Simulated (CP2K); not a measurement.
# C3H7AlO (SMILES C=C(C)[O][AlH2]) at MNDO

Aim: the vertical electron affinity of C3H7AlO at MNDO, from 2 runs. 

The results are computed with CP2K 2026.2.

5 further runs of the same task are left out: 1 that didn't finish, 4 set aside as unsound or not needed.

### 1 The molecule

The species is C3H7AlO (12 atoms), meant as a singlet with charge 0. SMILES: `C=C(C)[O][AlH2]`. Geometry: a GFN2-xTB relaxation, a rough one for these elements and not checked as a minimum. This is one conformer, not always the lowest.

Bond lengths: C1–C2 1.324 Å, C2–C3 1.499 Å, C2–O4 1.359 Å, O4–Al5 1.645 Å, C1–H6 1.074 Å, C1–H7 1.076 Å, C3–H8 1.086 Å, C3–H9 1.090 Å, C3–H10 1.090 Å, Al5–H11 1.534 Å, Al5–H12 1.532 Å. Some angles: C1–C2–C3 124.6°, C1–C2–O4 121.4°, C3–C2–O4 113.9°, C2–O4–Al5 178.7°, C2–C1–H6 121.1°, C2–C1–H7 121.2°, C2–C3–H8 110.7°, C2–C3–H9 109.6°, C2–C3–H10 109.5°, O4–Al5–H11 119.8°.

### 2 A single-point energy at MNDO

Input file mol.inp:

```
&GLOBAL
    PROJECT mol
    RUN_TYPE ENERGY
    PRINT_LEVEL MEDIUM
&END GLOBAL

&FORCE_EVAL
    METHOD QUICKSTEP
    &DFT
        CHARGE 0
        MULTIPLICITY 1
        # Quickstep
        &QS
            METHOD MNDO
            EPS_DEFAULT 1.0E-10
            &SE
                &COULOMB
                    CUTOFF [angstrom] 50
                    RC_RANGE [angstrom] 0
                &END COULOMB
                &EXCHANGE
                    CUTOFF [angstrom] 50
                    RC_RANGE [angstrom] 0
                &END EXCHANGE
            &END SE
        &END QS
        &POISSON
            PERIODIC NONE
            POISSON_SOLVER ANALYTIC
        &END POISSON
        &SCF
            SCF_GUESS ATOMIC
            EPS_SCF 1.0E-07
            MAX_SCF 150
            ADDED_MOS 4
            &DIAGONALIZATION
                ALGORITHM STANDARD
            &END DIAGONALIZATION
            &MIXING
                METHOD DIRECT_P_MIXING
                ALPHA 0.4
            &END MIXING
        &END SCF
        # extra output
        &PRINT
            &MOMENTS
                PERIODIC F
                REFERENCE COM
                MAX_MOMENT 1
            &END MOMENTS
            &MO ON
                ENERGIES T
                OCCUPATION_NUMBERS T
                NDIGITS 6
                &EACH
                    QS_SCF 0
                &END EACH
                ADD_LAST NUMERIC
            &END MO
            &HIRSHFELD OFF
            &END HIRSHFELD
        &END PRINT
    &END DFT
    # structure
    &SUBSYS
        # vacuum box
        &CELL
            ABC [angstrom] 18.7 21.3 20.1
            PERIODIC NONE
        &END CELL
        &COORD
            SCALED T
            C    0.45743449   0.55944413   0.55967164
            C    0.47584305   0.54247559   0.49867413
            C    0.46160615   0.58045634   0.43733134
            O    0.51025695   0.48743286   0.48680746
            Al   0.55185695   0.42113427   0.47056866
            H    0.43022968   0.60299859   0.56878507
            H    0.46916658   0.53007418   0.60181294
            H    0.43408743   0.62377981   0.44974229
            H    0.42912701   0.55320845   0.40278955
            H    0.51203610   0.59128028   0.41271045
            H    0.57087299   0.37622019   0.52751692
            H    0.57065160   0.40577606   0.39818706
        &END COORD
    &END SUBSYS
&END FORCE_EVAL
```

Started as:

```bash
OMP_NUM_THREADS=1 cp2k.psmp -i mol.inp -o mol.out
```

Output:

```text
CP2K| version string:                                       CP2K version 2026.2
[...]
 GLOBAL| Method name                                                        CP2K
[...]
 GLOBAL| Run type                                                         ENERGY
[...]
                             - Atoms:                                         12
[...]
                             - Spherical basis functions:                     27
[...]
 Number of electrons:                                                         28
[...]
     1 P_Mix/Diag. 0.40E+00    0.0     0.73776913       -23.2252574895 -2.32E+01
[...]
    16 DIIS/Diag.  0.36E-07    0.0     0.00000004       -31.3376996658 -1.56E-13
  *** SCF run converged in    16 steps ***
  Core-core repulsion energy [eV]:                           1957.51578335638033
  Core Hamiltonian energy [eV]:                             -1334.81482568224351
  Two-electron integral energy [eV]:                        -2950.88626492110825
  Electronic energy [eV]:                                   -2810.25795814279763
  Total energy [eV]:                                         -852.74217478641708
  Atomic reference energy [eV]:                               851.27503107217080
  Heat of formation [kcal/mol]:                               -33.83314047924068
[...]
 SE_DIPOLE| Moment [Debye]          0.31937489      -0.69367576       0.32077631
 SE_DIPOLE| Derivative [a.u.]       0.00000000       0.00000000       0.00000000
 ENERGY| Total FORCE_EVAL ( QS ) energy [hartree]            -31.337699665758009
[...]
```

It took 0.26 s on 1 thread of Arm Neoverse V1, shared host.

### 3 The doublet anion, same level

Input file calc.inp:

```
&GLOBAL
   PROJECT calc
   RUN_TYPE ENERGY
   PRINT_LEVEL MEDIUM
&END GLOBAL

&FORCE_EVAL
   METHOD QS
   &DFT
      CHARGE -1
      MULTIPLICITY 2
      UNRESTRICTED_KOHN_SHAM T
      &QS
         METHOD MNDO
         EPS_DEFAULT 1.0E-10
         &SE
            &COULOMB
               CUTOFF [angstrom] 50
               RC_RANGE [angstrom] 0
            &END COULOMB
            &EXCHANGE
               CUTOFF [angstrom] 50
               RC_RANGE [angstrom] 0
            &END EXCHANGE
         &END SE
      &END QS
      &POISSON
         PERIODIC NONE
         POISSON_SOLVER ANALYTIC
      &END POISSON
      &SCF
         SCF_GUESS ATOMIC
         EPS_SCF 1.0E-07
         MAX_SCF 80
         &DIAGONALIZATION
            ALGORITHM STANDARD
         &END DIAGONALIZATION
         &MIXING
            METHOD DIRECT_P_MIXING
            ALPHA 0.4
         &END MIXING
      &END SCF
      &PRINT
         &MOMENTS
            PERIODIC F
            REFERENCE COM
            MAX_MOMENT 1
         &END MOMENTS
         &MO ON
            ENERGIES T
            OCCUPATION_NUMBERS T
            NDIGITS 6
            &EACH
               QS_SCF 0
            &END EACH
            ADD_LAST NUMERIC
         &END MO
         &HIRSHFELD OFF
         &END HIRSHFELD
      &END PRINT
   &END DFT
   &SUBSYS
      &CELL
         ABC 18.7 21.3 20.1
         PERIODIC NONE
      &END CELL
      &COORD
         SCALED T
         C    0.45743449   0.55944413   0.55967164
         C    0.47584305   0.54247559   0.49867413
         C    0.46160615   0.58045634   0.43733134
         O    0.51025695   0.48743286   0.48680746
         Al   0.55185695   0.42113427   0.47056866
         H    0.43022968   0.60299859   0.56878507
         H    0.46916658   0.53007418   0.60181294
         H    0.43408743   0.62377981   0.44974229
         H    0.42912701   0.55320845   0.40278955
         H    0.51203610   0.59128028   0.41271045
         H    0.57087299   0.37622019   0.52751692
         H    0.57065160   0.40577606   0.39818706
      &END COORD
   &END SUBSYS
&END FORCE_EVAL
```

Started as:

```bash
OMP_NUM_THREADS=1 cp2k.psmp calc.inp > calc.out
```

Output:

```text
CP2K| version string:                                       CP2K version 2026.2
[...]
 GLOBAL| Method name                                                        CP2K
[...]
 GLOBAL| Run type                                                         ENERGY
[...]
                             - Atoms:                                         12
[...]
                             - Spherical basis functions:                     27
[...]
 Number of electrons:                                                         15
[...]
     1 P_Mix/Diag. 0.40E+00    0.0     0.56330128       -23.4204060531 -2.34E+01
[...]
    69 DIIS/Diag.  0.85E-07    0.0     0.00000010       -31.3129194346 -7.82E-14
  *** SCF run converged in    69 steps ***
  Core-core repulsion energy [eV]:                           1957.51578335638033
  Core Hamiltonian energy [eV]:                             -1347.94705849068737
  Two-electron integral energy [eV]:                        -2923.27319053984502
  Electronic energy [eV]:                                   -2809.58365376060965
  Total energy [eV]:                                         -852.06787040422944
  Atomic reference energy [eV]:                               851.27503107217080
  Heat of formation [kcal/mol]:                               -18.28331078853297
[...]
 SE_DIPOLE| Moment [Debye]          3.72377129      -7.23599808      -0.29451428
 SE_DIPOLE| Derivative [a.u.]       0.00000000       0.00000000       0.00000000
 ENERGY| Total FORCE_EVAL ( QS ) energy [hartree]            -31.312919434596587
[...]
```

Wall time 0.4 s (1 thread of Arm Neoverse V1, shared host).

### 4 Results

At MNDO:

```
                                         quantity           value
                    singlet C3H7AlO: total energy    -31.33770 Eh
                   singlet C3H7AlO: dipole moment          0.83 D
                     singlet C3H7AlO: HOMO energy        -9.17 eV
                     singlet C3H7AlO: LUMO energy         0.62 eV
                   singlet C3H7AlO: HOMO–LUMO gap         9.79 eV
               singlet C3H7AlO: heat of formation  -33.8 kcal/mol
                      doublet anion: total energy    -31.31292 Eh
doublet anion: HOMO energy (highest over α and β)         0.35 eV
                 doublet anion: heat of formation  -18.3 kcal/mol
vertical electron affinity (to the doublet anion)       -0.674 eV
```

In words: The anion lies 0.67 eV (15.5 kcal/mol) above the neutral: the electron isn't bound at this level. The HOMO (doublet anion) lies at positive energy, 0.35 eV: the electron is unbound at this level or held by a compact basis; values depend on the basis.
